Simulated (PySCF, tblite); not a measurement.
# C₅H₆BBrS: geometry, infrared bands and NMR shifts

What infrared bands and NMR shifts should C₅H₆BBrS (`Cc1ccsc1BBr`) show?

The runs use tblite 0.8.0 and PySCF 2.14.0, with density-fitted response routines of our own; the level of theory stands in each step. All values are computed, except where a source is named. Atoms count from 0, in the outputs and in this text.

### 1 The molecule as given

14 atoms, charge 0, multiplicity 1; geometry from: force field or distance geometry start.

Bonds of the start (Å): C0–C1 1.51, C1–C2 1.37, C2–C3 1.37, C3–S4 1.66, S4–C5 1.79, C5–B6 1.57, B6–Br7 2.00, C5–C1 1.36, C0–H8 1.09, C0–H9 1.09, C0–H10 1.13, C2–H11 1.10, C3–H12 1.09, B6–H13 1.16.

### 2 Geometry optimisation with GFN2-xTB

The job: settings as JSON, then the geometry in Å.

```
{"job": {"kind": "relax", "xc": "GFN2-xTB", "basis": "xTB"}, "charge": 0, "multiplicity": 1}
C     -0.539800    -1.617200     0.098400
C      0.242000    -0.330500    -0.021900
C      1.607500    -0.301500     0.040200
C      2.158000     0.950200    -0.087900
S      0.949800     2.072600    -0.245600
C     -0.373900     0.875000    -0.174000
B     -1.929000     1.092500    -0.260300
Br    -2.864700     1.645600     1.420600
H      0.057500    -2.449000     0.483900
H     -0.994300    -1.781900    -0.880400
H     -1.389100    -1.398800     0.805000
H      2.217700    -1.204100     0.163800
H      3.228600     1.145200    -0.049500
H     -2.370900     1.301300    -1.314500
```

Launch:

```console
$ OMP_NUM_THREADS=1 python probes_run.py task.json out
```

This one command runs all jobs of the session in turn.

Log:

```text
step      E/eV     max force
  0    -607.37248    2.608
  1    -607.64896    1.563
  2    -607.77827    1.098
  3    -607.88833    1.056
  4    -607.92519    0.728
  5    -607.95368    0.269
  6    -607.95883    0.264
  7    -607.96550    0.177
  8    -607.96747    0.135
  9    -607.96888    0.085
 10    -607.96967    0.069
 11    -607.97024    0.057
 12    -607.97062    0.061
 13    -607.97097    0.066
 14    -607.97134    0.061
 15    -607.97173    0.056
 16    -607.97222    0.062
 17    -607.97291    0.076
 18    -607.97395    0.089
 19    -607.97538    0.096
 20    -607.97724    0.141
 21    -607.97964    0.193
 22    -607.98285    0.224
 23    -607.98677    0.222
 24    -607.99195    0.237
 25    -607.99973    0.284
 26    -608.00417    0.607
 27    -608.01794    0.321
 28    -608.02808    0.432
 29    -608.03918    0.589
 30    -608.05427    0.483
 31    -608.06778    0.880
 32    -608.10077    0.386
 33    -608.13018    0.424
 34    -608.15089    0.582
 35    -608.16301    0.377
 36    -608.17909    0.300
 37    -608.19881    0.235
 38    -608.20567    0.197
 39    -608.21303    0.193
 40    -608.21975    0.256
 41    -608.23008    0.299
 42    -608.24192    0.304
 43    -608.24945    0.223
 44    -608.25586    0.240
 45    -608.26097    0.179
 46    -608.26965    0.156
 47    -608.27377    0.184
 48    -608.27889    0.174
 49    -608.28306    0.149
 50    -608.28692    0.170
 51    -608.29073    0.169
 52    -608.29454    0.179
 53    -608.29982    0.147
 54    -608.30380    0.204
 55    -608.30803    0.199
 56    -608.31104    0.154
 57    -608.31372    0.127
 58    -608.31591    0.131
 59    -608.31779    0.133
 60    -608.31975    0.118
 61    -608.32233    0.137
 62    -608.32539    0.132
 63    -608.32820    0.129
 64    -608.32984    0.197
 65    -608.33159    0.133
 66    -608.33290    0.099
 67    -608.33500    0.073
 68    -608.33559    0.064
 69    -608.33646    0.053
 70    -608.33695    0.048
 71    -608.33759    0.056
 72    -608.33804    0.055
 73    -608.33834    0.034
 74    -608.33853    0.033
 75    -608.33870    0.031
 76    -608.33889    0.040
 77    -608.33907    0.047
 78    -608.33921    0.038
 79    -608.33932    0.024
 80    -608.33943    0.026
 81    -608.33955    0.030
 82    -608.33968    0.030
 83    -608.33982    0.029
 84    -608.33995    0.026
 85    -608.34006    0.028
 86    -608.34016    0.032
 87    -608.34026    0.032
 88    -608.34040    0.033
 89    -608.34057    0.035
 90    -608.34072    0.026
 91    -608.34082    0.020
 92    -608.34091    0.025
 93    -608.34103    0.029
 94    -608.34122    0.032
 95    -608.34143    0.035
 96    -608.34161    0.035
 97    -608.34175    0.034
 98    -608.34192    0.036
 99    -608.34219    0.040
100    -608.34253    0.039
101    -608.34278    0.027
102    -608.34289    0.016
103    -608.34293    0.017
104    -608.34294    0.009
```

Relaxation path: (not every step is listed)

| step | energy from step 0 (eV) | largest force (eV/Å) |
| --- | --- | --- |
| 0 | 0.0000 | 2.6080 |
| 1 | -0.2765 | 1.5629 |
| 2 | -0.4058 | 1.0982 |
| 3 | -0.5159 | 1.0560 |
| 4 | -0.5527 | 0.7278 |
| 5 | -0.5812 | 0.2686 |
| 6 | -0.5864 | 0.2636 |
| 7 | -0.5930 | 0.1769 |
| 8 | -0.5950 | 0.1351 |
| 17 | -0.6004 | 0.0761 |
| 26 | -0.6317 | 0.6066 |
| 35 | -0.7905 | 0.3768 |
| 44 | -0.8834 | 0.2399 |
| 53 | -0.9273 | 0.1466 |
| 62 | -0.9529 | 0.1317 |
| 71 | -0.9651 | 0.0558 |
| 80 | -0.9669 | 0.0264 |
| 89 | -0.9681 | 0.0346 |
| 98 | -0.9694 | 0.0364 |
| 99 | -0.9697 | 0.0403 |
| 100 | -0.9701 | 0.0389 |
| 101 | -0.9703 | 0.0269 |
| 102 | -0.9704 | 0.0156 |
| 103 | -0.9705 | 0.0168 |
| 104 | -0.9705 | 0.0087 |

Close pairs (by a distance rule), those that changed most:

| bond | before (Å) | after (Å) | change (Å) |
| --- | --- | --- | --- |
| B6–Br7 | 2.002 | 1.874 | -0.128 |
| C5–B6 | 1.573 | 1.515 | -0.057 |
| C3–S4 | 1.657 | 1.705 | +0.048 |
| C1–C2 | 1.367 | 1.409 | +0.042 |
| C0–H10 | 1.126 | 1.089 | -0.037 |
| C1–C5 | 1.362 | 1.390 | +0.028 |
| S4–C5 | 1.786 | 1.759 | -0.028 |
| C2–H11 | 1.096 | 1.076 | -0.021 |

The next job starts from the end point, and lists it.

### 3 Infrared spectrum with GFN2-xTB

The job: settings as JSON, then the geometry in Å.

```
{"job": {"kind": "ir", "xc": "GFN2-xTB", "basis": "xTB"}, "charge": 0, "multiplicity": 1}
C     -0.565946    -1.593544     0.363946
C      0.204801    -0.352191     0.067892
C      1.612530    -0.342399     0.011874
C      2.133534     0.882928    -0.274606
S      0.924058     2.066602    -0.483217
C     -0.353628     0.896167    -0.181158
B     -1.779734     1.405683    -0.235643
Br    -3.267603     0.302936     0.050777
H      0.114343    -2.426413     0.522104
H     -1.235086    -1.841882    -0.458787
H     -1.180189    -1.470245     1.254956
H      2.215032    -1.217834     0.178111
H      3.166628     1.152689    -0.375261
H     -1.989417     2.537031    -0.463154
```

Log:

```text
mode    cm-1     km/mol
  1      59.2      2.02
  2     132.7      1.66
  3     166.7      1.02
  4     177.6      5.19
  5     220.4      1.50
  6     254.8      1.48
  7     339.8      0.07
  8     425.2      0.10
  9     505.2     10.30
 10     588.9      0.57
 11     640.2      2.61
 12     693.3      2.55
 13     694.1    100.49
 14     761.7      4.94
 15     762.9     21.97
 16     842.7      2.58
 17     851.5     21.64
 18     910.5     17.06
 19    1009.1      9.65
 20    1017.2      6.43
 21    1058.3      3.24
 22    1100.8     55.72
 23    1196.4     26.72
 24    1214.6    180.86
 25    1395.6     24.91
 26    1402.8     33.79
 27    1414.3    151.46
 28    1471.5     13.62
 29    1479.6     11.34
 30    1522.9     69.06
 31    2631.6     69.75
 32    3009.5     10.06
 33    3024.2     18.50
 34    3047.3     17.84
 35    3126.1     17.76
 36    3158.1      5.73
```

The strongest bands and the atoms that carry them (share of the mass-weighted mode):

| cm⁻¹ | km/mol | atoms |
| --- | --- | --- |
| 694 | 100.5 | H13 58 %, B6 32 % |
| 1101 | 55.7 | H13 42 %, H12 17 %, H11 12 % |
| 1196 | 26.7 | H11 47 %, C1 13 %, C3 12 %, H12 11 % |
| 1215 | 180.9 | C5 27 %, B6 26 %, C1 16 % |
| 1403 | 33.8 | H9 29 %, H10 29 %, H8 18 %, C0 18 % |
| 1414 | 151.5 | C2 26 %, C5 23 %, C1 21 %, C3 19 % |
| 1523 | 69.1 | C1 28 %, C2 28 %, C5 21 %, C3 16 % |
| 2632 | 69.8 | H13 92 % |

### 4 NMR shieldings: PBE0/pcSseg-1

Settings changed since step 3:

```diff
@@ -1,2 +1,2 @@
-{"job": {"kind": "ir", "xc": "GFN2-xTB", "basis": "xTB"}, "charge": 0, "multiplicity": 1}
+{"job": {"kind": "nmr", "xc": "PBE0", "basis": "pcSseg-1"}, "charge": 0, "multiplicity": 1}
 C     -0.565946    -1.593544     0.363946
```

With the program's defaults for keys left out, this is: GIAO PBE0/pcSseg-1 NMR shielding, non-relativistic, gas phase.

Log:

```text
coarse grid: 59560 points
cycle   1  E = -3190.3130689549  dE =  9.888e-02  |g| = 7.526e-01  |ddm| = 3.854e+00
cycle   2  E = -3190.3009466631  dE =  1.212e-02  |g| = 5.260e-01  |ddm| = 7.803e-01
cycle   3  E = -3190.3316718278  dE = -3.073e-02  |g| = 2.618e-01  |ddm| = 7.203e-01
cycle   4  E = -3190.3502479461  dE = -1.858e-02  |g| = 6.220e-02  |ddm| = 3.477e-01
cycle   5  E = -3190.3510807486  dE = -8.328e-04  |g| = 1.306e-02  |ddm| = 6.336e-02
cycle   6  E = -3190.3511223223  dE = -4.157e-05  |g| = 4.807e-03  |ddm| = 1.802e-02
cycle   7  E = -3190.3511277674  dE = -5.445e-06  |g| = 1.706e-03  |ddm| = 6.278e-03
final grid: 124304 points
cycle   8  E = -3190.3511701787  dE =  2.166e-06  |g| = 3.269e-03  |ddm| = 5.473e-03
cycle   9  E = -3190.3511604497  dE =  9.729e-06  |g| = 6.683e-03  |ddm| = 1.031e-02
cycle  10  E = -3190.3511731683  dE = -1.272e-05  |g| = 2.844e-04  |ddm| = 7.108e-03
cycle  11  E = -3190.3511731889  dE = -2.052e-08  |g| = 3.573e-05  |ddm| = 2.820e-04
cycle  12  E = -3190.3511731891  dE = -2.142e-10  |g| = 1.501e-05  |ddm| = 4.767e-05
converged SCF energy = -3190.3511731891

GIAO shielding tensors (ppm)
atom      isotropic    diamagn.    paramagn.     s11        s22        s33       span
  0 C      163.799     245.323     -81.524    154.265    161.087    176.043     21.778
  1 C       24.983     258.132    -233.149    -43.481    -22.589    141.019    184.500
  2 C       49.025     251.393    -202.368    -26.640     46.732    126.982    153.621
  3 C       36.122     262.315    -226.193    -65.436     26.715    147.088    212.523
  4 S      208.163    1056.916    -848.753     71.119    208.366    345.004    273.884
  5 C       37.089     257.403    -220.314    -42.103     16.694    136.678    178.781
  6 B       43.200     190.703    -147.504      7.822     12.653    109.124    101.302
  7 Br    2171.790    3124.819    -953.028   1576.638   2062.680   2876.053   1299.415
  8 H       29.002      29.372      -0.370     22.919     28.903     35.186     12.267
  9 H       28.532      29.034      -0.502     22.894     29.749     32.953     10.059
 10 H       28.518      29.040      -0.522     22.851     29.790     32.914     10.062
 11 H       24.481      32.305      -7.824     21.028     25.255     27.158      6.130
 12 H       23.846      30.605      -6.758     21.477     23.386     26.676      5.199
 13 H       24.734      28.016      -3.282     21.030     23.146     30.027      8.997
```

It took 18 s on 1 thread of AMD EPYC 9B45, shared host; peak memory 0.94 GiB.

The references, computed at this level on geometries of the same kind, shield at (ppm): ¹H TMS 31.72, ¹³C TMS 186.9, ¹¹B BF3·OEt2 100.1, ³³S CS2 504, ⁷⁹Br HBr 2622. Their shielding less the atom's gives the shift. The references are single molecules in the gas phase. Atoms listed in one row are averaged.

| atoms | environment | σ (ppm) | δ (ppm) | δ scaled to CDCl3 |
| --- | --- | --- | --- | --- |
| C1 | substituted aromatic carbon | 25.0 | 161.9 | 156.1 |
| C3 | aromatic CH next to the ring sulfur | 36.1 | 150.8 | 140.9 |
| C5 | substituted aromatic carbon next to the ring sulfur | 37.1 | 149.8 | 139.9 |
| C2 | aromatic CH | 49.0 | 137.9 | 132.7 |
| C0 | methyl carbon on an aromatic ring | 163.8 | 23.1 | 20.7 |
| H12 | hydrogen on an aromatic CH next to the ring sulfur | 23.85 | 7.87 | 7.53 |
| H11 | hydrogen on an aromatic CH | 24.48 | 7.24 | 6.93 |
| H13 | hydrogen on a boron bonded to C, Br | 24.73 | 6.98 | – |
| H8, H9, H10 | hydrogen on a methyl carbon on an aromatic ring | 28.68 | 3.03 | 2.96 |
| S4 | aromatic ring sulfur | 208 | 296 | – |
| B6 | boron bonded to C, Br, H | 43.2 | 56.9 | – |
| Br7 | bromine bonded to B | 2172 | 450 | – |

The scaled column applies a straight-line fit of computed shieldings to shifts measured in CDCl3, with any fitted terms for Cl, Br or S neighbours (root-mean-square error 0.16 ppm for H, 1.9 ppm for C).

Charges from the same density, by scheme (e):

| atoms | Mulliken | IAO | Hirshfeld | ESP fit |
| --- | --- | --- | --- | --- |
| C0 | -0.10 | -0.43 | -0.12 | -0.44 |
| C1 | -0.28 | 0.04 | 0.01 | 0.29 |
| C2 | 0.01 | -0.19 | -0.07 | -0.37 |
| C3 | -0.24 | -0.29 | -0.06 | -0.21 |
| S4 | 0.29 | 0.37 | 0.12 | 0.02 |
| C5 | -0.48 | -0.29 | -0.12 | -0.05 |
| B6 | 0.42 | -0.05 | 0.08 | 0.00 |
| Br7 | -0.24 | 0.00 | -0.02 | -0.09 |

Mayer bond orders: C0–C1 1.10, C1–C2 1.33, C2–C3 1.51, C3–S4 1.24, S4–C5 1.13, C5–B6 1.08, B6–Br7 1.11, C5–C1 1.45.

Ring of atoms C1, C2, C3, S4, C5: NICS(0) -11.2, NICS(1) -11.3, NICS(1)zz -25.6 ppm (means of both faces).

### 5 What came out

```
                                                              quantity                                 value
                             strongest single infrared mode (GFN2-xTB)                 1215 cm⁻¹, 181 km/mol
                                          zero-point energy (GFN2-xTB)                         60.5 kcal/mol
                                ¹³C shifts against TMS (PBE0/pcSseg-1)  161.9, 150.8, 149.8, 137.9, 23.1 ppm
¹H shifts against TMS (PBE0/pcSseg-1, means over atoms taken as alike)            7.87, 7.24, 6.98, 3.03 ppm
                                ³³S shifts against CS2 (PBE0/pcSseg-1)                               296 ppm
                           ¹¹B shifts against BF3·OEt2 (PBE0/pcSseg-1)                              56.9 ppm
                               ⁷⁹Br shifts against HBr (PBE0/pcSseg-1)                               450 ppm
```

**Reading.** The optimisation took 104 steps and gained 0.970 eV; among the close pairs (by a distance rule), B6–Br7 changed most, from 2.002 to 1.874 Å. No mode is imaginary among the 36: a minimum at this level. The strongest single mode, at 1215 cm⁻¹, is spread over many atoms; the largest shares are those of C5, B6. Unscaled tight-binding wavenumbers are off by several per cent, some by more. Its intensities can rank the bands wrongly. At PBE0/pcSseg-1: The largest span, 1299 ppm, is at Br7, where the paramagnetic term is -953 ppm. NICS(1)zz of -26 ppm above the planar ring from C1 marks a diatropic (aromatic) ring current. Spin-orbit coupling is left out, which matters for shieldings and couplings at and beside the heavy atoms.
